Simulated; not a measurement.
# SiH₅S₂NO: geometry optimisation

Aim: relax SiH₅S₂NO at this level.

Method: RKS B3LYP-D4/def2-SVP; program: unnamed code.

## (1) Where the work starts

10 atoms, charge 0, spin multiplicity 1.

Atoms are counted from 1 here; the program's logs count them from 0.

Bond lengths: N1–Si2 1.731 Å, N1–H6 1.024 Å, N1–H7 1.024 Å, Si2–O3 1.679 Å, Si2–S4 2.155 Å, Si2–S5 2.166 Å, O3–H8 0.975 Å, S4–H9 1.361 Å, S5–H10 1.364 Å. Angles: Si2–N1–H6 118.1°, Si2–N1–H7 118.3°, H6–N1–H7 110.5°, N1–Si2–O3 108.1°, N1–Si2–S4 102.1°, N1–Si2–S5 120.5°, O3–Si2–S4 117.4°, O3–Si2–S5 101.5°, S4–Si2–S5 108.1°, Si2–O3–H8 112.5°, Si2–S4–H9 92.7°, Si2–S5–H10 91.7°.

As a file:

```xyz
10
charge 0, multiplicity 1
N    -1.5037   -0.4532   -0.4819
Si    0.0670   -0.0034    0.0911
O     1.1999   -0.9726   -0.6812
S    -0.1464   -0.2313    2.2237
S     0.8543    1.9764   -0.2977
H    -2.3209   -0.0930    0.0184
H    -1.6719   -0.4499   -1.4920
H     0.9617   -1.9181   -0.6555
H     0.8952    0.6065    2.4825
H     1.7480    1.4876   -1.2045
```

## (2) Relaxation

Input file input.yaml:

```yaml
crystal:
  periodic: [false, false, false]
  atoms:
    - { symbol: "N", position_ang: [-1.503747, -0.453178, -0.481919] }
    - { symbol: Si, position_ang: [0.067014, -0.003354, 0.091103] }
    - { symbol: O, position_ang: [1.199859, -0.972622, -0.681177] }
    - { symbol: S, position_ang: [-0.146367, -0.231271, 2.223651] }
    - { symbol: S, position_ang: [0.854312, 1.976366, -0.297683] }
    - { symbol: H, position_ang: [-2.320854, -0.092978, 0.01844] }
    - { symbol: H, position_ang: [-1.671887, -0.449917, -1.492042] }
    - { symbol: H, position_ang: [0.96173, -1.918141, -0.655515] }
    - { symbol: H, position_ang: [0.895156, 0.606482, 2.482532] }
    - { symbol: H, position_ang: [1.747984, 1.487613, -1.204492] }
basis:
  gaussian: { orbitals: def2-SVP }
hamiltonian:
  xc: { name: B3LYP }
  dispersion: d4
output:
  forces: true
relax:
  f_tol: 0.003
  max_steps: 120
```

Started as:

```bash
$ dft run input.yaml --threads 1 --pin off --max-ram 2560MiB --backend cpu --events-out ev --progress --plain --runs-dir out
```

Log:

```text
Warning: RAYON_NUM_THREADS=1 ignored (pool sized by the plan → 1); use --threads N
The last accepted step is kept in <dir> (removed where the run ends without a failure and the disk answers)
Engine: dft, aarch64-unknown-linux-gnu
Functional definition: B3LYP
  parameter a0 = 0.2
  parameter ax = 0.72
  parameter ac = 0.81
  exchange = (1 - a0 - ax)*slater_x + ax*b88_x + a0*exact_x
  correlation = (1 - ac)*vwn_rpa_c + ac*lyp_c
1092 factors; integrals over basis functions are off by at most 5.6e-4 eV
mean field evaluation 1: about -33150.6307 eV, gradient 7.1e1 eV
mean field evaluation 2: about -33135.4524 eV, gradient 1.1e2 eV
mean field evaluation 4: about -33159.9462 eV, gradient 4.1e0 eV
mean field evaluation 8: about -33159.9955 eV, gradient 2.6e-1 eV
mean field evaluation 16: about -33159.9957 eV, gradient 9.1e-6 eV
mean field -33159.99568319 eV, -1218.6073647050 hartree, gradient 9.2e-6 eV, S^2 0.000000; 0 other end points of the search recorded, 0 dependent functions left out
the calculation of the forces begins
reference -33159.99592763 eV, -1218.6073736877 hartree; 33, 33 occupied and 74, 74 virtual orbitals, 1092 factors
relax step   1: F+E_penalty+E_count = -33160.48472733 eV  Δ(F+E_penalty+E_count) = +0.000e0 eV  max|allowed force component| = 4.215e-1 eV/Å  Δτ_max = 0.0000 Å  (28 SCF iters, accepted)
these checks for a lower state are left out or cut short: starts, cluster_reference, orbital_swaps, neighbouring_geometries, increment
1092 factors; integrals over basis functions are off by at most 5.4e-4 eV
mean field -33160.00521294 eV, -1218.6077149166 hartree, gradient 8.2e-5 eV, S^2 0.000000; 0 other end points of the search recorded, 0 dependent functions left out
the calculation of the forces begins
reference -33160.00545800 eV, -1218.6077239226 hartree; 33, 33 occupied and 74, 74 virtual orbitals, 1092 factors
relax step   2: F+E_penalty+E_count = -33160.49444640 eV  Δ(F+E_penalty+E_count) = -9.719e-3 eV  max|allowed force component| = 2.401e-1 eV/Å  Δτ_max = 0.0524 Å  (26 SCF iters, accepted)
these checks for a lower state are left out or cut short: starts, cluster_reference, orbital_swaps, neighbouring_geometries, increment
1092 factors; integrals over basis functions are off by at most 5.3e-4 eV
mean field -33160.00792447 eV, -1218.6078145634 hartree, gradient 7.5e-5 eV, S^2 0.000000; 0 other end points of the search recorded, 0 dependent functions left out
the calculation of the forces begins
reference -33160.00816886 eV, -1218.6078235446 hartree; 33, 33 occupied and 74, 74 virtual orbitals, 1092 factors
relax step   3: F+E_penalty+E_count = -33160.49816510 eV  Δ(F+E_penalty+E_count) = -3.719e-3 eV  max|allowed force component| = 1.143e-1 eV/Å  Δτ_max = 0.0234 Å  (27 SCF iters, accepted)
these checks for a lower state are left out or cut short: starts, cluster_reference, orbital_swaps, neighbouring_geometries, increment
1092 factors; integrals over basis functions are off by at most 5.3e-4 eV
mean field evaluation 32: about -33160.0083 eV, gradient 7.5e-5 eV
mean field -33160.00828619 eV, -1218.6078278567 hartree, gradient 7.5e-5 eV, S^2 0.000000; 0 other end points of the search recorded, 0 dependent functions left out
the calculation of the forces begins
reference -33160.00853053 eV, -1218.6078368358 hartree; 33, 33 occupied and 74, 74 virtual orbitals, 1092 factors
relax step   4: F+E_penalty+E_count = -33160.49899246 eV  Δ(F+E_penalty+E_count) = -8.274e-4 eV  max|allowed force component| = 8.455e-2 eV/Å  Δτ_max = 0.0152 Å  (26 SCF iters, accepted)
these checks for a lower state are left out or cut short: starts, cluster_reference, orbital_swaps, neighbouring_geometries, increment
1092 factors; integrals over basis functions are off by at most 5.3e-4 eV
mean field -33160.00882094 eV, -1218.6078475082 hartree, gradient 2.4e-5 eV, S^2 0.000000; 0 other end points of the search recorded, 0 dependent functions left out
the calculation of the forces begins
reference -33160.00906516 eV, -1218.6078564832 hartree; 33, 33 occupied and 74, 74 virtual orbitals, 1092 factors
relax step   5: F+E_penalty+E_count = -33160.49965920 eV  Δ(F+E_penalty+E_count) = -6.667e-4 eV  max|allowed force component| = 4.177e-2 eV/Å  Δτ_max = 0.0064 Å  (24 SCF iters, accepted)
these checks for a lower state are left out or cut short: starts, cluster_reference, orbital_swaps, neighbouring_geometries, increment
1092 factors; integrals over basis functions are off by at most 5.3e-4 eV
mean field -33160.00924047 eV, -1218.6078629259 hartree, gradient 2.0e-5 eV, S^2 0.000000; 0 other end points of the search recorded, 0 dependent functions left out
the calculation of the forces begins
reference -33160.00948479 eV, -1218.6078719043 hartree; 33, 33 occupied and 74, 74 virtual orbitals, 1092 factors
relax step   6: F+E_penalty+E_count = -33160.49992897 eV  Δ(F+E_penalty+E_count) = -2.698e-4 eV  max|allowed force component| = 1.868e-2 eV/Å  Δτ_max = 0.0054 Å  (23 SCF iters, accepted)
these checks for a lower state are left out or cut short: starts, cluster_reference, orbital_swaps, neighbouring_geometries, increment
1092 factors; integrals over basis functions are off by at most 5.3e-4 eV
mean field -33160.00944620 eV, -1218.6078704862 hartree, gradient 2.5e-5 eV, S^2 0.000000; 0 other end points of the search recorded, 0 dependent functions left out
the calculation of the forces begins
reference -33160.00969058 eV, -1218.6078794671 hartree; 33, 33 occupied and 74, 74 virtual orbitals, 1092 factors
relax step   7: F+E_penalty+E_count = -33160.50000113 eV  Δ(F+E_penalty+E_count) = -7.216e-5 eV  max|allowed force component| = 1.453e-2 eV/Å  Δτ_max = 0.0030 Å  (23 SCF iters, accepted)
these checks for a lower state are left out or cut short: starts, cluster_reference, orbital_swaps, neighbouring_geometries, increment
1092 factors; integrals over basis functions are off by at most 5.3e-4 eV
mean field -33160.00948249 eV, -1218.6078718196 hartree, gradient 1.9e-5 eV, S^2 0.000000; 0 other end points of the search recorded, 0 dependent functions left out
the calculation of the forces begins
reference -33160.00972684 eV, -1218.6078807994 hartree; 33, 33 occupied and 74, 74 virtual orbitals, 1092 factors
relax step   8: F+E_penalty+E_count = -33160.50002026 eV  Δ(F+E_penalty+E_count) = -1.913e-5 eV  max|allowed force component| = 1.321e-2 eV/Å  Δτ_max = 0.0055 Å  (23 SCF iters, accepted)
these checks for a lower state are left out or cut short: starts, cluster_reference, orbital_swaps, neighbouring_geometries, increment
1092 factors; integrals over basis functions are off by at most 5.3e-4 eV
mean field -33160.00954235 eV, -1218.6078740198 hartree, gradient 2.2e-5 eV, S^2 0.000000; 0 other end points of the search recorded, 0 dependent functions left out
the calculation of the forces begins
reference -33160.00978674 eV, -1218.6078830007 hartree; 33, 33 occupied and 74, 74 virtual orbitals, 1092 factors
relax step   9: F+E_penalty+E_count = -33160.50004692 eV  Δ(F+E_penalty+E_count) = -2.667e-5 eV  max|allowed force component| = 5.003e-3 eV/Å  Δτ_max = 0.0034 Å  (23 SCF iters, accepted)
these checks for a lower state are left out or cut short: starts, cluster_reference, orbital_swaps, neighbouring_geometries, increment
1092 factors; integrals over basis functions are off by at most 5.3e-4 eV
mean field evaluation 64: about -33160.0093 eV, gradient 2.4e-1 eV
mean field -33160.00952749 eV, -1218.6078734737 hartree, gradient 9.8e-6 eV, S^2 0.000000; 0 other end points of the search recorded, 0 dependent functions left out
the calculation of the forces begins
reference -33160.00977187 eV, -1218.6078824544 hartree; 33, 33 occupied and 74, 74 virtual orbitals, 1092 factors
relax step  10: F+E_penalty+E_count = -33160.50005852 eV  Δ(F+E_penalty+E_count) = -1.160e-5 eV  max|allowed force component| = 6.106e-3 eV/Å  Δτ_max = 0.0055 Å  (24 SCF iters, accepted)
these checks for a lower state are left out or cut short: starts, cluster_reference, orbital_swaps, neighbouring_geometries, increment
1092 factors; integrals over basis functions are off by at most 5.3e-4 eV
mean field -33160.00950096 eV, -1218.6078724987 hartree, gradient 2.0e-5 eV, S^2 0.000000; 0 other end points of the search recorded, 0 dependent functions left out
the calculation of the forces begins
reference -33160.00974534 eV, -1218.6078814793 hartree; 33, 33 occupied and 74, 74 virtual orbitals, 1092 factors
relax step  11: F+E_penalty+E_count = -33160.50006051 eV  Δ(F+E_penalty+E_count) = -1.987e-6 eV  max|allowed force component| = 4.162e-3 eV/Å  Δτ_max = 0.0045 Å  (23 SCF iters, accepted)
these checks for a lower state are left out or cut short: starts, cluster_reference, orbital_swaps, neighbouring_geometries, increment
1092 factors; integrals over basis functions are off by at most 5.3e-4 eV
mean field -33160.00950300 eV, -1218.6078725735 hartree, gradient 1.8e-5 eV, S^2 0.000000; 0 other end points of the search recorded, 0 dependent functions left out
the calculation of the forces begins
reference -33160.00974741 eV, -1218.6078815554 hartree; 33, 33 occupied and 74, 74 virtual orbitals, 1092 factors
relax step  12: F+E_penalty+E_count = -33160.50006213 eV  Δ(F+E_penalty+E_count) = -1.625e-6 eV  max|allowed force component| = 2.926e-3 eV/Å  Δτ_max = 0.0042 Å  (23 SCF iters, accepted)
1092 factors; integrals over basis functions are off by at most 5.3e-4 eV
mean field evaluation 96: about -33160.0095 eV, gradient 2.0e-4 eV
mean field -33160.00950300 eV, -1218.6078725735 hartree, gradient 1.8e-5 eV, S^2 0.000000; 1 other end points of the search recorded, 0 dependent functions left out
the calculation of the forces begins
reference -33160.00974741 eV, -1218.6078815554 hartree; 33, 33 occupied and 74, 74 virtual orbitals, 1092 factors
Total energy: -33160.50030655 eV, -1218.6259092712 hartree
Atom 0 at    -1.497688    -0.423821    -0.486379 Å, force     0.000136     0.000165    -0.000999 eV/Å
Atom 1 at     0.066720    -0.002079     0.092112 Å, force     0.002926     0.000887    -0.000597 eV/Å
Atom 2 at     1.179722    -0.983184    -0.663644 Å, force     0.000199     0.001421     0.000166 eV/Å
Atom 3 at    -0.144582    -0.226340     2.220024 Å, force    -0.000107    -0.000449     0.000726 eV/Å
Atom 4 at     0.854635     1.971050    -0.296232 Å, force     0.001062     0.000982    -0.000698 eV/Å
Atom 5 at    -2.320924    -0.071237    -0.007091 Å, force    -0.001062    -0.000202     0.000419 eV/Å
Atom 6 at    -1.655395    -0.473868    -1.489374 Å, force    -0.000570    -0.000659    -0.000197 eV/Å
Atom 7 at     0.976455    -1.927314    -0.633300 Å, force    -0.000909    -0.001470     0.000449 eV/Å
Atom 8 at     0.912044     0.566667     2.507245 Å, force    -0.000157    -0.000256    -0.000561 eV/Å
Atom 9 at     1.712212     1.519126    -1.240464 Å, force    -0.001517    -0.000420     0.001291 eV/Å
Dipole moment:    -0.188949    -0.236563    -0.296154 e Å
```

It took 77 s on 1 thread of Arm Neoverse V1, shared host; peak memory 0.24 GiB.

Relaxation path:

| step | energy from step 1 (eV) | largest force component (eV/Å) |
| --- | --- | --- |
| 1 | 0.0000 | 0.4215 |
| 2 | -0.0097 | 0.2401 |
| 3 | -0.0134 | 0.1143 |
| 4 | -0.0143 | 0.0846 |
| 5 | -0.0149 | 0.0418 |
| 6 | -0.0152 | 0.0187 |
| 7 | -0.0153 | 0.0145 |
| 8 | -0.0153 | 0.0132 |
| 9 | -0.0153 | 0.0050 |
| 10 | -0.0153 | 0.0061 |
| 11 | -0.0153 | 0.0042 |
| 12 | -0.0153 | 0.0029 |

Bond lengths before and after, largest changes first:

| bond | before (Å) | after (Å) | change (Å) |
| --- | --- | --- | --- |
| Si2–O3 | 1.679 | 1.665 | -0.014 |
| N1–Si2 | 1.731 | 1.720 | -0.011 |
| S5–H10 | 1.364 | 1.353 | -0.011 |
| S4–H9 | 1.361 | 1.352 | -0.010 |
| O3–H8 | 0.975 | 0.966 | -0.009 |
| N1–H6 | 1.024 | 1.016 | -0.008 |
| N1–H7 | 1.024 | 1.017 | -0.007 |
| Si2–S5 | 2.166 | 2.160 | -0.006 |

## (3) Summary of results

| quantity | value |
| --- | --- |
| energy gained | 0.0153 eV |
| root mean square move | 0.033 Å |
| dipole moment | 2.03 D |

Bond lengths: N1–Si2 1.720 Å, N1–H6 1.016 Å, N1–H7 1.017 Å, Si2–O3 1.665 Å, Si2–S4 2.150 Å, Si2–S5 2.160 Å, O3–H8 0.966 Å, S4–H9 1.352 Å, S5–H10 1.353 Å. Angles: Si2–N1–H6 119.6°, Si2–N1–H7 119.0°, H6–N1–H7 110.9°, N1–Si2–O3 108.1°, N1–Si2–S4 102.6°, N1–Si2–S5 119.7°, O3–Si2–S4 117.0°, O3–Si2–S5 102.3°, S4–Si2–S5 108.0°, Si2–O3–H8 114.9°, Si2–S4–H9 94.1°, Si2–S5–H10 93.0°. No frequencies were computed here.
